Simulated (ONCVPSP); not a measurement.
# How the radius of the d waves shapes an ONCV potential for F

Aim: generate and test one potential in full, then change the radius of the d waves and see what happens to hardness, ghosts and transferability.

The numbers are computed with ONCVPSP 4.0.1 (LDA (Perdew-Zunger), scalar-relativistic, spin-unpolarised reference atom).

### 1 Settings

Typed settings, in words:

```json
{
 "element": "fluorine (F, Z = 9)",
 "type": "optimised norm-conserving Vanderbilt (ONCV)",
 "frozen core": "[He]",
 "valence charge": "7",
 "reference configuration": "2s2 2p5",
 "partial waves": "2s: rc 0.75 bohr, ncon 3, nbas 7, qcut 7.3 1/bohr, 2 projectors, debl 0.6 Ha; 2p: rc 1.60 bohr, ncon 4, nbas 7, qcut 8 1/bohr, 1 projector; d scattering state at 0.38 Ha: rc 1.40 bohr, ncon 4, nbas 8, qcut 7 1/bohr, 2 projectors, debl 3.9 Ha",
 "local potential": "polynomial inside 0.65 bohr (lpopt 4, dvloc0 0 Ha)",
 "core correction": "not asked for"
}
```

The outer shells as boxes (Hund's rule for the drawing; the calculation is spin-unpolarised):

```
[He] core
2s [↑↓]
2p [↑↓][↑↓][↑ ]
```

The nodes and maxima of the atom's own shells, from an earlier all-electron run, set the scale for the radii.

All-electron outer shells of the reference configuration (LDA (Perdew-Zunger), scalar-relativistic, ld1.x):

```csv
shell,level (eV),outermost node (bohr),outermost maximum (bohr)
1s,-658.96,–,0.12
2s,-29.65,0.24,0.77
2p,-11.29,–,0.71
```

### 2 Generation of the first potential

F.dat reads:

```
# ATOM AND REFERENCE CONFIGURATION
# atsym  z   nc   nv     iexc    psfile
  F 9.00    1    2        3      upf
#
#   n    l    f
    1    0    2.00
    2    0    2.00
    2    1    5.00
#
# PSEUDOPOTENTIAL AND OPTIMIZATION
# lmax
    2
#
#   l,   rc,      ep,       ncon, nbas, qcut
    0    0.75    0.00    3    7    7.30
    1    1.60    0.00    4    7    8.00
    2    1.40    0.38    4    8    7.00
#
# LOCAL POTENTIAL
# lloc, lpopt,  rc(5),   dvloc0
    4    4    0.65    0.00
#
# VANDERBILT-KLEINMAN-BYLANDER PROJECTORs
# l, nproj, debl
    0    2    0.60
    1    1    1.00
    2    2    3.90
#
# MODEL CORE CHARGE
# icmod, fcfact, rcfact
    0    0.00    0.00
#
# LOG DERIVATIVE ANALYSIS
# epsh1, epsh2, depsh
   -3.00    5.00    0.02
#
# OUTPUT GRID
# rlmax, drl
    6.00    0.01
#
# TEST CONFIGURATIONS
# ncnf
    4
# nvcnf
#   n    l    f
    2
    2    0    2.00
    2    1    4.00
#
    2
    2    0    2.00
    2    1    3.00
#
    2
    2    0    2.00
    2    1    2.00
#
    2
    2    0    1.00
    2    1    5.00
#
```

The run is started by

```bash
oncvpsp.x < F.dat > F.out
```

Output in F.out (without the consistency checks and plot data):

```text
ONCVPSP  (Optimized Norm-Conservinng Vanderbilt PSeudopotential)
scalar-relativistic version 4.0.1

#   n    l    f        energy (Ha)
    1    0    2.00    -2.4216546E+01
    2    0    2.00    -1.0895002E+00
    2    1    5.00    -4.1506888E-01

Reference configufation results
  iterations    19
  all-electron total energy (Ha)   -9.91868334D+01

Begin loop to  construct optimized pseudo wave functions
and semi-local pseudopoentials for all angular momenta

WARNING wellstate: negative energy specified for n= 3 l=  0
WARNING scattering state with energy  0.25000000
WARNING will be used for the first projector

   Wellstate for l =  0  n =  3
     eigenvalue =   0.2500
     asymptotic potential =   0.7500
     half-point radius =  4.6728

Calculating optimized projector #   1

 for l=   0

    Fraction of norm inside rc  0.321260
    Optimizing pswf for qcut=   7.29 a_B^-1,  ecut=  26.59 Ha
    Residual kinetic energy error=  1.11D-02 Ha

    Energy error per electron        Cutoff
         Ha          eV             Ha
         0.01000     0.27211       27.48
         0.00100     0.02721      204.96
         0.00010     0.00272      337.34

Calculating optimized projector #   2

 for l=   0

    Fraction of norm inside rc  0.036412
    Optimizing pswf for qcut=   7.29 a_B^-1,  ecut=  26.59 Ha
    Residual kinetic energy error=  1.69D-03 Ha

    Energy error per electron        Cutoff
         Ha          eV             Ha
         0.01000     0.27211        6.27
         0.00100     0.02721       30.48
         0.00010     0.00272      201.05
         0.00001     0.00027      442.05

Calculating optimized projector #   1

 for l=   1

    Fraction of norm inside rc  0.819940
    Optimizing pswf for qcut=   7.99 a_B^-1,  ecut=  31.95 Ha
    Residual kinetic energy error=  2.23D-05 Ha

    Energy error per electron        Cutoff
         Ha          eV             Ha
         0.01000     0.27211       20.77
         0.00100     0.02721       25.55
         0.00010     0.00272       29.47
         0.00001     0.00027       42.67

   Wellstate for l =  2  n =  3
     eigenvalue =   0.3800
     asymptotic potential =   0.8800
     half-point radius =  6.4056

   Wellstate for l =  2  n =  5
     eigenvalue =   4.2800
     asymptotic potential =   4.7800
     half-point radius =  3.1062

Calculating optimized projector #   1

 for l=   2

    Fraction of norm inside rc  0.007014
    Optimizing pswf for qcut=   6.99 a_B^-1,  ecut=  24.44 Ha
    Residual kinetic energy error=  1.95D-06 Ha

    Energy error per electron        Cutoff
         Ha          eV             Ha
         0.01000     0.27211        1.48
         0.00100     0.02721        5.30
         0.00010     0.00272       12.75
         0.00001     0.00027       19.75

Calculating optimized projector #   2

 for l=   2

    Fraction of norm inside rc  0.148799
    Optimizing pswf for qcut=   6.99 a_B^-1,  ecut=  24.44 Ha
    Residual kinetic energy error=  1.45D-03 Ha

    Energy error per electron        Cutoff
         Ha          eV             Ha
         0.01000     0.27211       18.17
         0.00100     0.02721       25.66
         0.00010     0.00272       52.34
         0.00001     0.00027      135.19

Construct Vanderbilt / Kleinmman-Bylander projectors

B matrix Hermiticity error, ll=   0
   1   2    6.1322E-05

  Orthonormal projector coefficients  8.6169E+01  8.0359E+00

B matrix Hermiticity error, ll=   2
   1   2   -2.0980E-05

  Orthonormal projector coefficients -5.9871E+00 -2.9688E+00

Pseudoatom total energy  -23.458594

Diagnostic tests using Vanderbilt-Kleinman-Bylander pseudopotentials
  1 or more projectors used as specified by nproj input data

   l    rcore       rmatch      e in        delta e   norm test  slope test

   0   0.7525286   0.7753770  -1.0895002   0.0002301   1.0001073   1.0100893
   0   0.7525286   0.7753770   0.2500000   0.0008869   1.0001756   1.0001756

   1   1.6086685   1.6575111  -0.4150689  -0.0000017   0.9999976   1.0000043

   2   1.4018870   1.4444513   0.3800000   0.0000098   1.0000393   1.0000393
   2   1.4018870   1.4444513   4.2800000   0.0000003   1.0002706   1.0002706

 Testing for bound ghosts
   n   l    E NL Schr. Eq   E Basis Diag.   E Cutoff

   1   0       -1.089270       -1.012610    329.40

   2   1       -0.415071       -0.413998     59.71

 Testing for highly-localized positive-energy ghosts
       l    <radius>/rc     E Basis Diag.   E Cutoff

       0        0.663449      336.820823    329.40  WARNING - GHOST(+)

Test configuration 0

   n   l     f        eae           eps        diff
   1   0  2.0000  -24.21654568
   2   0  2.0000   -1.08950024   -1.08927015    2.30D-04
   2   1  5.0000   -0.41506888   -0.41507061   -1.73D-06

    Total energies and differences
      AE_ref= -9.91868334D+01  AE_tst= -9.91868334D+01  dif=  0.00D+00
      PS_ref= -2.34585935D+01  PS_tst= -2.34585935D+01  dif=  1.42D-14
      PSP excitation error= -1.42D-14

Test configuration 1

   n   l     f        eae           eps        diff
   1   0  2.0000  -24.97787630
   2   0  2.0000   -1.72983172   -1.73174813   -1.92D-03
   2   1  4.0000   -1.04570228   -1.04035590    5.35D-03

    Total energies and differences
      AE_ref= -9.91868334D+01  AE_tst= -9.84681954D+01  dif=  7.19D-01
      PS_ref= -2.34585935D+01  PS_tst= -2.27417141D+01  dif=  7.17D-01
      PSP excitation error=  1.76D-03

Test configuration 2

   n   l     f        eae           eps        diff
   1   0  2.0000  -25.93642882
   2   0  2.0000   -2.48448377   -2.48170601    2.78D-03
   2   1  3.0000   -1.80488364   -1.77835941    2.65D-02

    Total energies and differences
      AE_ref= -9.91868334D+01  AE_tst= -9.70528955D+01  dif=  2.13D+00
      PS_ref= -2.34585935D+01  PS_tst= -2.13405041D+01  dif=  2.12D+00
      PSP excitation error=  1.58D-02

Test configuration 3

   n   l     f        eae           eps        diff
   1   0  2.0000  -27.07705974
   2   0  2.0000   -3.33522745   -3.31360421    2.16D-02
   2   1  2.0000   -2.67685818   -2.60246489    7.44D-02

    Total energies and differences
      AE_ref= -9.91868334D+01  AE_tst= -9.48210372D+01  dif=  4.37D+00
      PS_ref= -2.34585935D+01  PS_tst= -1.91563620D+01  dif=  4.30D+00
      PSP excitation error=  6.36D-02

Test configuration 4

   n   l     f        eae           eps        diff
   1   0  2.0000  -24.97535448
   2   0  1.0000   -1.73631069   -1.74634547   -1.00D-02
   2   1  5.0000   -1.04929414   -1.05455516   -5.26D-03

    Total energies and differences
      AE_ref= -9.91868334D+01  AE_tst= -9.77826178D+01  dif=  1.40D+00
      PS_ref= -2.34585935D+01  PS_tst= -2.20501090D+01  dif=  1.41D+00
      PSP excitation error= -4.27D-03
```

Wall time 1.9 s (1 thread, shared host).

The projector energies used in the s channel were -1.090, 0.250 Ha; the program set a typed value aside.

All-electron and pseudo partial waves u(r) = r·R(r), from the program's wave files:

```
r (bohr)    2s AE   2s PS
   0.080  -0.4481  0.1207
   0.160  -0.3216  0.2399
   0.240  -0.0180  0.3650
   0.320   0.2985  0.4983
   0.400   0.5653  0.6288
   0.480   0.7653  0.7493
   0.560   0.9003  0.8636
   0.640   0.9798  0.9625
   0.720   1.0156  1.0147
   0.800   1.0184  1.0183
   0.880   0.9973  0.9972
   0.960   0.9598  0.9598
   1.040   0.9116  0.9116
   1.120   0.8571  0.8571
   1.200   0.7994  0.7994
   1.280   0.7407  0.7408
   1.360   0.6828  0.6829
   1.440   0.6268  0.6268
   1.520   0.5733  0.5733
   1.600   0.5227  0.5228
   1.680   0.4754  0.4755
   1.760   0.4315  0.4315
   1.840   0.3908  0.3909
   1.920   0.3534  0.3535
   2.000   0.3191  0.3192
   2.080   0.2878  0.2878
```

### 3 The configuration tests of the same run

Excitation and ionisation energies from 2s2 2p5, with the error of the potential.

| valence configuration | charge | ΔE all-electron (eV) | error AE − PS (meV) |
| --- | --- | --- | --- |
| 2s2 2p4 | +1 | 19.555 | +48 |
| 2s2 2p3 | +2 | 58.066 | +430 |
| 2s2 2p2 | +3 | 118.800 | +1731 |
| 2s1 2p5 | +1 | 38.211 | -116 |

### 4 Logarithmic derivatives

Taken from the files of the generation run. The phase is arctan(r·R′/R) of the radial function R, unwrapped, with energies in Ha. A pole is an energy at which the radial function vanishes at the test radius. The pseudo phase is shifted by a multiple of π to meet the all-electron one at the reference energy. Levels narrower than the energy grid can be missing from the poles. The last column is the largest difference on the grid between −0.5 and +0.5 Ha.

| channel | radius (bohr) | reference (Ha) | poles AE | poles PS | window around the reference with phases within 0.05 rad (Ha) | largest difference near zero (rad) |
| --- | --- | --- | --- | --- | --- | --- |
| s | 0.76 | -1.09 | none | none | the whole range | 0.000 |
| p | 1.63 | -0.42 | 0.05 | 0.06 | below 1.0 | 0.012 |
| d | 1.42 | 0.38 | none | none | the whole range | 0.000 |

Phases (rad) along the scan:

| E (Ha) | p AE | p PS | d AE | d PS |
| --- | --- | --- | --- | --- |
| -2.98 | 1.217 | 1.219 | 1.245 | 1.245 |
| -2.54 | 1.169 | 1.171 | 1.221 | 1.221 |
| -2.10 | 1.096 | 1.099 | 1.192 | 1.192 |
| -1.66 | 0.967 | 0.972 | 1.155 | 1.155 |
| -1.22 | 0.666 | 0.675 | 1.108 | 1.108 |
| -0.78 | -0.278 | -0.269 | 1.046 | 1.046 |
| -0.34 | -1.258 | -1.257 | 0.959 | 0.959 |
| 0.10 | -1.599 | -1.593 | 0.833 | 0.833 |
| 0.54 | -1.794 | -1.775 | 0.637 | 0.637 |
| 0.98 | -1.991 | -1.943 | 0.327 | 0.327 |
| 1.42 | -2.299 | -2.169 | -0.115 | -0.115 |
| 1.86 | -2.912 | -2.570 | -0.571 | -0.571 |
| 2.30 | -3.698 | -3.246 | -0.904 | -0.904 |
| 2.74 | -4.138 | -3.852 | -1.116 | -1.116 |
| 3.18 | -4.349 | -4.174 | -1.254 | -1.254 |
| 3.62 | -4.466 | -4.344 | -1.350 | -1.350 |
| 4.06 | -4.543 | -4.447 | -1.421 | -1.421 |
| 4.50 | -4.598 | -4.516 | -1.478 | -1.478 |
| 4.94 | -4.641 | -4.567 | -1.525 | -1.525 |

### 5 Convergence and ghost test

From the same output: the cutoffs (Ha) at which the residual kinetic energy of the hardest occupied pseudo-wave falls to 1 and 0.1 mHa per electron are 205 Ha and 337 Ha.

The program's own ghost test: no bound ghost flagged; GHOST(+) flagged for s at 9165.4 eV.

Cutoff (Ha) at which the first wave of each channel reaches a given error (Ha per electron):

| error | s | p | d |
| --- | --- | --- | --- |
| 1.0e-02 | 27.5 | 20.8 | 1.5 |
| 3.2e-03 | 69.2 | 23.3 | 2.7 |
| 1.0e-03 | 205.0 | 25.5 | 5.3 |
| 3.2e-04 | 242.1 | 27.6 | 8.8 |
| 1.0e-04 | 337.3 | 29.5 | 12.7 |

### 6 Changed: radius of the d waves (bohr) = 1

Changes to F.dat since step 2:

```diff
@@ -16,3 +16,3 @@
     1    1.60    0.00    4    7    8.00
-    2    1.40    0.38    4    8    7.00
+    2    1.00    0.38    4    8    7.00
 #
```

The run is started by

```bash
oncvpsp.x < F.dat > F.out
```

The output, F.out (without the consistency checks and plot data):

```text
ONCVPSP  (Optimized Norm-Conservinng Vanderbilt PSeudopotential)
scalar-relativistic version 4.0.1

[... all-electron levels as in step 2 ...]

Begin loop to  construct optimized pseudo wave functions
and semi-local pseudopoentials for all angular momenta

WARNING wellstate: negative energy specified for n= 3 l=  0
WARNING scattering state with energy  0.25000000
WARNING will be used for the first projector

   Wellstate for l =  0  n =  3
     eigenvalue =   0.2500
     asymptotic potential =   0.7500
     half-point radius =  4.6728

Calculating optimized projector #   1

 for l=   0

    Fraction of norm inside rc  0.321260
    Optimizing pswf for qcut=   7.29 a_B^-1,  ecut=  26.59 Ha
    Residual kinetic energy error=  1.11D-02 Ha

    Energy error per electron        Cutoff
         Ha          eV             Ha
         0.01000     0.27211       27.48
         0.00100     0.02721      204.96
         0.00010     0.00272      337.34

Calculating optimized projector #   2

 for l=   0

    Fraction of norm inside rc  0.036412
    Optimizing pswf for qcut=   7.29 a_B^-1,  ecut=  26.59 Ha
    Residual kinetic energy error=  1.69D-03 Ha

    Energy error per electron        Cutoff
         Ha          eV             Ha
         0.01000     0.27211        6.27
         0.00100     0.02721       30.48
         0.00010     0.00272      201.05
         0.00001     0.00027      442.05

Calculating optimized projector #   1

 for l=   1

    Fraction of norm inside rc  0.819940
    Optimizing pswf for qcut=   7.99 a_B^-1,  ecut=  31.95 Ha
    Residual kinetic energy error=  2.23D-05 Ha

    Energy error per electron        Cutoff
         Ha          eV             Ha
         0.01000     0.27211       20.77
         0.00100     0.02721       25.55
         0.00010     0.00272       29.47
         0.00001     0.00027       42.67

   Wellstate for l =  2  n =  3
     eigenvalue =   0.3800
     asymptotic potential =   0.8800
     half-point radius =  6.6653

   Wellstate for l =  2  n =  4
     eigenvalue =   4.2800
     asymptotic potential =   4.7800
     half-point radius =  2.1802

Calculating optimized projector #   1

 for l=   2

    Fraction of norm inside rc  0.001240
    Optimizing pswf for qcut=   7.02 a_B^-1,  ecut=  24.62 Ha
    Residual kinetic energy error=  1.67D-05 Ha

    Energy error per electron        Cutoff
         Ha          eV             Ha
         0.01000     0.27211        1.43
         0.00100     0.02721        5.38
         0.00010     0.00272       15.09
         0.00001     0.00027       27.67

Calculating optimized projector #   2

 for l=   2

    Fraction of norm inside rc  0.129913
    Optimizing pswf for qcut=   7.02 a_B^-1,  ecut=  24.62 Ha
    Residual kinetic energy error=  8.60D-03 Ha

    Energy error per electron        Cutoff
         Ha          eV             Ha
         0.01000     0.27211       23.68
         0.00100     0.02721       35.74
         0.00010     0.00272       84.78
         0.00001     0.00027      280.16

Construct Vanderbilt / Kleinmman-Bylander projectors

B matrix Hermiticity error, ll=   0
   1   2    6.1322E-05

  Orthonormal projector coefficients  8.6169E+01  8.0359E+00

B matrix Hermiticity error, ll=   2
   1   2    1.1543E-05

  Orthonormal projector coefficients -2.0371E+01 -2.7558E+00

Pseudoatom total energy  -23.458594

Diagnostic tests using Vanderbilt-Kleinman-Bylander pseudopotentials
  1 or more projectors used as specified by nproj input data

   l    rcore       rmatch      e in        delta e   norm test  slope test

   0   0.7525286   0.7753770  -1.0895002   0.0002301   1.0001073   1.0100893
   0   0.7525286   0.7753770   0.2500000   0.0008869   1.0001756   1.0001756

   1   1.6086685   1.6575111  -0.4150689  -0.0000017   0.9999976   1.0000043

   2   1.0028271   1.0332751   0.3800000   0.0000318   1.0000728   1.0000728
   2   1.0028271   1.0332751   4.2800000   0.0001033   1.0001841   1.0001841

 Testing for bound ghosts
   n   l    E NL Schr. Eq   E Basis Diag.   E Cutoff

   1   0       -1.089270       -1.012610    329.40

   2   1       -0.415071       -0.413998     59.71

 Testing for highly-localized positive-energy ghosts
       l    <radius>/rc     E Basis Diag.   E Cutoff

       0        0.663449      336.820823    329.40  WARNING - GHOST(+)

Test configuration 0

   n   l     f        eae           eps        diff
   1   0  2.0000  -24.21654568
   2   0  2.0000   -1.08950024   -1.08927015    2.30D-04
   2   1  5.0000   -0.41506888   -0.41507061   -1.73D-06

    Total energies and differences
      AE_ref= -9.91868334D+01  AE_tst= -9.91868334D+01  dif=  0.00D+00
      PS_ref= -2.34585935D+01  PS_tst= -2.34585935D+01  dif=  1.42D-14
      PSP excitation error= -1.42D-14

Test configuration 1

   n   l     f        eae           eps        diff
   1   0  2.0000  -24.97787630
   2   0  2.0000   -1.72983172   -1.73174813   -1.92D-03
   2   1  4.0000   -1.04570228   -1.04035590    5.35D-03

    Total energies and differences
      AE_ref= -9.91868334D+01  AE_tst= -9.84681954D+01  dif=  7.19D-01
      PS_ref= -2.34585935D+01  PS_tst= -2.27417141D+01  dif=  7.17D-01
      PSP excitation error=  1.76D-03

Test configuration 2

   n   l     f        eae           eps        diff
   1   0  2.0000  -25.93642882
   2   0  2.0000   -2.48448377   -2.48170601    2.78D-03
   2   1  3.0000   -1.80488364   -1.77835941    2.65D-02

    Total energies and differences
      AE_ref= -9.91868334D+01  AE_tst= -9.70528955D+01  dif=  2.13D+00
      PS_ref= -2.34585935D+01  PS_tst= -2.13405041D+01  dif=  2.12D+00
      PSP excitation error=  1.58D-02

Test configuration 3

   n   l     f        eae           eps        diff
   1   0  2.0000  -27.07705974
   2   0  2.0000   -3.33522745   -3.31360421    2.16D-02
   2   1  2.0000   -2.67685818   -2.60246489    7.44D-02

    Total energies and differences
      AE_ref= -9.91868334D+01  AE_tst= -9.48210372D+01  dif=  4.37D+00
      PS_ref= -2.34585935D+01  PS_tst= -1.91563620D+01  dif=  4.30D+00
      PSP excitation error=  6.36D-02

Test configuration 4

   n   l     f        eae           eps        diff
   1   0  2.0000  -24.97535448
   2   0  1.0000   -1.73631069   -1.74634547   -1.00D-02
   2   1  5.0000   -1.04929414   -1.05455516   -5.26D-03

    Total energies and differences
      AE_ref= -9.91868334D+01  AE_tst= -9.77826178D+01  dif=  1.40D+00
      PS_ref= -2.34585935D+01  PS_tst= -2.20501090D+01  dif=  1.41D+00
      PSP excitation error= -4.27D-03
```

It took 2 s on 1 thread, shared host.

The projector energies used in the s channel were -1.090, 0.250 Ha; the program set a typed value aside.

The tests as a table, with energies relative to 2s2 2p5.

```csv
valence configuration,charge,ΔE all-electron (eV),error AE − PS (meV)
2s2 2p4,+1,19.555,+48
2s2 2p3,+2,58.066,+430
2s2 2p2,+3,118.800,+1731
2s1 2p5,+1,38.211,-116
```

Compared with the first run, the loose cutoff stays at 205 Ha, the largest test error stays at +1731 meV and there is no bound ghost.

(Part 1 of 2 ends here.)
